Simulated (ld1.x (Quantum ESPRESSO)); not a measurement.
# Tm: generating and testing a TM potential

Aim: build the potential from the settings below, then test how well it stands in for the atom: other configurations, scattering, ghost states and the plane-wave cutoff that it needs.

Program: ld1.x (Quantum ESPRESSO) 7.5. Reference atom: LDA (PZ), scalar-relativistic, spherical and spin-unpolarised. All values are calculated.

**1. The atom and the settings**

The settings as typed:

```json
{"element": "thulium (Tm, Z = 69)", "type": "norm-conserving Troullier–Martins (Kleinman–Bylander form)", "frozen core": "[Kr] 4d10 5s2", "valence charge": "21", "reference configuration": "4f13 5p6 5d0 6s2 6p0", "partial waves": "6s (bound): rc 3.25 bohr; 5p (bound): rc 1.30 bohr; 4f (bound): rc 0.65 bohr; 5d (bound, empty): rc 0.65 bohr", "local potential": "the d channel", "core correction": "a·sin(br)/r model core inside 0.40 bohr"}
```

The nodes and maxima of the atom's own shells, from an earlier all-electron run, set the scale for the radii.

All-electron outer shells of the reference configuration (LDA (PZ), scalar-relativistic, ld1.x):

```csv
shell,level (eV),outermost node (bohr),outermost maximum (bohr)
4d,-171.45,0.24,0.50
5s,-53.54,0.59,1.10
5p,-27.05,0.64,1.26
6s,-4.04,1.49,3.25
4f,-3.31,–,0.49
6p,-1.17,1.84,4.67
5d,-0.95,0.72,2.12
```

**2. Generation**

Tm.in

```
 &input
   title='Tm', zed=69., rel=1, dft='PZ', iswitch=3,
   config='[Xe] 4f13 5d0 6s2 6p0',
   nld=4, rlderiv=3.55, eminld=-4.0, emaxld=5.0, deld=0.02
 /
 &inputp
   pseudotype=2, tm=.true., lloc=2,
   nlcc=.true., rcore=0.40,
   file_pseudopw='Tm.UPF', file_wfcaegen='ae.wfc', file_wfcncgen='nc.wfc', file_beta='beta', file_chi='chi'
 /
4
6S  1  0   2.00   0.00  3.25  3.25  0.0
5P  2  1   6.00   0.00  1.30  1.30  0.0
4F  4  3  13.00   0.00  0.65  0.65  0.0
5D  3  2   0.00   0.00  0.65  0.65  0.0
 &test
   configts(1)='4f13 5p6 5d0 6s2 6p0'
 /
```

Started as:

```
$ ld1.x < Tm.in > Tm.out
```

The output, Tm.out (without the banner and most projector matrices):

```text
     Program LD1 v.7.5
     --------------------------- All-electron run ----------------------------

     Tm
     scalar relativistic calculation

     atomic number is 69.00
     dft =PZ   lsd =0 sic =0 latt =0  beta=0.20 tr2=1.0E-14
     Exchange-correlation= PZ
                           (   1   1   0   0   0   0   0)
     mesh =1269 r(mesh) = 101.07810 a.u. xmin = -7.00 dx = 0.01250
     1 Ry =  13.60569312 eV, c = 137.03599908

     n l     nl                  e(Ry)          e(Ha)          e(eV)
     1 0     1S 1( 2.00)     -4353.9946     -2176.9973    -59239.1150
     2 0     2S 1( 2.00)      -734.6682      -367.3341     -9995.6707
     2 1     2P 1( 6.00)      -648.9077      -324.4538     -8828.8385
     3 0     3S 1( 2.00)      -165.0723       -82.5361     -2245.9226
     3 1     3P 1( 6.00)      -139.1069       -69.5535     -1892.6464
     4 0     4S 1( 2.00)       -32.4727       -16.2363      -441.8129
     4 1     4P 1( 6.00)       -23.9363       -11.9682      -325.6704
     3 2     3D 1(10.00)      -106.9955       -53.4977     -1455.7475
     5 0     5S 1( 2.00)        -3.9349        -1.9674       -53.5368
     5 1     5P 1( 6.00)        -1.9880        -0.9940       -27.0485
     4 2     4D 1(10.00)       -12.6017        -6.3009      -171.4551
     4 3     4F 1(13.00)        -0.2435        -0.1218        -3.3135
     5 2     5D 1( 0.00)        -0.0701        -0.0351        -0.9539
     6 0     6S 1( 2.00)        -0.2967        -0.1483        -4.0367
     6 1     6P 1( 0.00)        -0.0860        -0.0430        -1.1706

     final scf error:  6.3E-15 reached in  37 iterations

     Etot =  -27118.058820 Ry,  -13559.029410 Ha, -368959.986400 eV

     Ekin =   29472.304008 Ry,   14736.152004 Ha,  400991.123958 eV
     Encl =  -66672.431755 Ry,  -33336.215877 Ha, -907124.646216 eV
     Eh   =   10635.457583 Ry,    5317.728792 Ha,  144702.772098 eV
     Exc  =    -553.388657 Ry,    -276.694328 Ha,   -7529.236241 eV

     normalization and overlap integrals

     s(1S/1S) =  1.000000  <r> =   0.0200  <r2> =    0.0005  r(max) =   0.0126
     s(2S/2S) =  1.000000  <r> =   0.0849  <r2> =    0.0085  r(max) =   0.0718
     s(2P/2P) =  1.000000  <r> =   0.0754  <r2> =    0.0069  r(max) =   0.0588
     s(3S/3S) =  1.000000  <r> =   0.2212  <r2> =    0.0559  r(max) =   0.2026
     s(3P/3P) =  1.000000  <r> =   0.2205  <r2> =    0.0563  r(max) =   0.2001
     s(4S/4S) =  1.000000  <r> =   0.4981  <r2> =    0.2802  r(max) =   0.4623
     s(4P/4P) =  1.000000  <r> =   0.5287  <r2> =    0.3183  r(max) =   0.4860
     s(3D/3D) =  1.000000  <r> =   0.1999  <r2> =    0.0469  r(max) =   0.1638
     s(5S/5S) =  1.000000  <r> =   1.2297  <r2> =    1.7064  r(max) =   1.0952
     s(5P/5P) =  1.000000  <r> =   1.4752  <r2> =    2.4892  r(max) =   1.2566
     s(4D/4D) =  1.000000  <r> =   0.5719  <r2> =    0.3800  r(max) =   0.4983
     s(4F/4F) =  1.000000  <r> =   0.8109  <r2> =    0.9283  r(max) =   0.4921
     s(5D/5D) =  1.000000  <r> =   3.6100  <r2> =   17.1167  r(max) =   2.1242
     s(6S/6S) =  1.000000  <r> =   3.9151  <r2> =   17.5196  r(max) =   3.2492
     s(6P/6P) =  1.000000  <r> =   5.7423  <r2> =   38.1991  r(max) =   4.6688

     ------------------------ End of All-electron run ------------------------

     --------------------- Generating NC pseudopotential ---------------------

      Generating local pot.: lloc=2, matching radius rcloc =   0.6500

      Computing core charge for nlcc:

       r > 0.40 : true rho core
       r < 0.40 : rho core = a sin(br)/r    a= 106.13  b=   4.29

      Integrated core pseudo-charge :  23.92

      Wfc   6S  rcut= 3.290  Using Troullier-Martins method

      Wfc   5P  rcut= 1.305  Using Troullier-Martins method

      Wfc   4F  rcut= 0.648  Using Troullier-Martins method

     ------------------- End of pseudopotential generation -------------------

     [... the all-electron block is printed once more ...]


     Computing logarithmic derivative in   3.56856

       Warning: n=3, l=2 expected 0 nodes, found 1
       Setting wfc to zero for this iteration
       (This warning will only be printed once per wavefunction)

       Warning: n=3, l=1 expected 1 nodes, found 2
       Setting wfc to zero for this iteration
       (This warning will only be printed once per wavefunction)

     Computing logarithmic derivative in   3.56856
     Computing the partial wave expansion
     R is outside the sphere for l=    0 j= 0.00
     R is outside the sphere for l=    1 j= 0.00
       no projector for channel:   2
     R is outside the sphere for l=    3 j= 0.00

     ---------------------- Testing the pseudopotential ----------------------

     Tm
     scalar relativistic calculation

     atomic number is 69.00   valence charge is 21.00
     dft =PZ   lsd =0 sic =0 latt =0  beta=0.20 tr2=1.0E-14
     mesh =1269 r(mesh) = 101.07810 xmin = -7.00 dx = 0.01250

     n l     nl             e AE (Ry)        e PS (Ry)    De AE-PS (Ry)
     4 3     4F   1(13.00)       -0.24354       -0.24241       -0.00112
     2 1     5P   1( 6.00)       -1.98802       -1.98805        0.00002
     3 2     5D   1( 0.00)       -0.07011       -0.07011        0.00000
     1 0     6S   1( 2.00)       -0.29669       -0.29669        0.00000
     3 1     6P   1( 0.00)       -0.08604       -0.08604        0.00000

     eps = 5.2E-15  iter = 11

     Etot =  -27118.058820 Ry,  -13559.029410 Ha, -368959.986400 eV
     Etotps =  -446.537024 Ry,    -223.268512 Ha,   -6075.445714 eV

     Ekin =     624.796101 Ry,     312.398050 Ha,    8500.784012 eV
     Encl =   -1038.518322 Ry,    -519.259161 Ha,  -14129.761595 eV
     Ehrt =     355.234969 Ry,     177.617484 Ha,    4833.217969 eV
     Ecxc =    -138.465479 Ry,     -69.232739 Ha,   -1883.918813 eV
     (Ecc =     -80.784573 Ry,     -40.392286 Ha,   -1099.130105 eV)
     Epseu=    -249.584292 Ry,    -124.792146 Ha,   -3395.767287 eV

     ---------------------- End of pseudopotential test ----------------------
```

Run time: 8.1 s. Hardware: 1 thread, shared host. This counts the later configuration tests of the new file too.

All-electron and pseudo partial waves u(r) = r·R(r), from the program's wave files:

```
r (bohr)    5d AE    5d PS
   0.163   0.1049  -0.1801
   0.325  -0.1362  -0.1216
   0.488  -0.1818  -0.1267
   0.650  -0.0636  -0.0636
   0.813   0.0905   0.0905
   0.975   0.2250   0.2250
   1.138   0.3289   0.3289
   1.300   0.4029   0.4029
   1.463   0.4536   0.4536
   1.625   0.4862   0.4862
   1.788   0.5057   0.5057
   1.950   0.5155   0.5155
   2.113   0.5186   0.5186
   2.275   0.5167   0.5167
   2.438   0.5114   0.5114
   2.600   0.5037   0.5037
   2.763   0.4944   0.4944
   2.925   0.4839   0.4839
   3.088   0.4726   0.4726
   3.250   0.4609   0.4609
   3.413   0.4487   0.4487
   3.575   0.4363   0.4363
   3.738   0.4236   0.4236
   3.900   0.4110   0.4110
   4.063   0.3982   0.3982
   4.225   0.3856   0.3856
```

(Continued in part 2 of 2.)
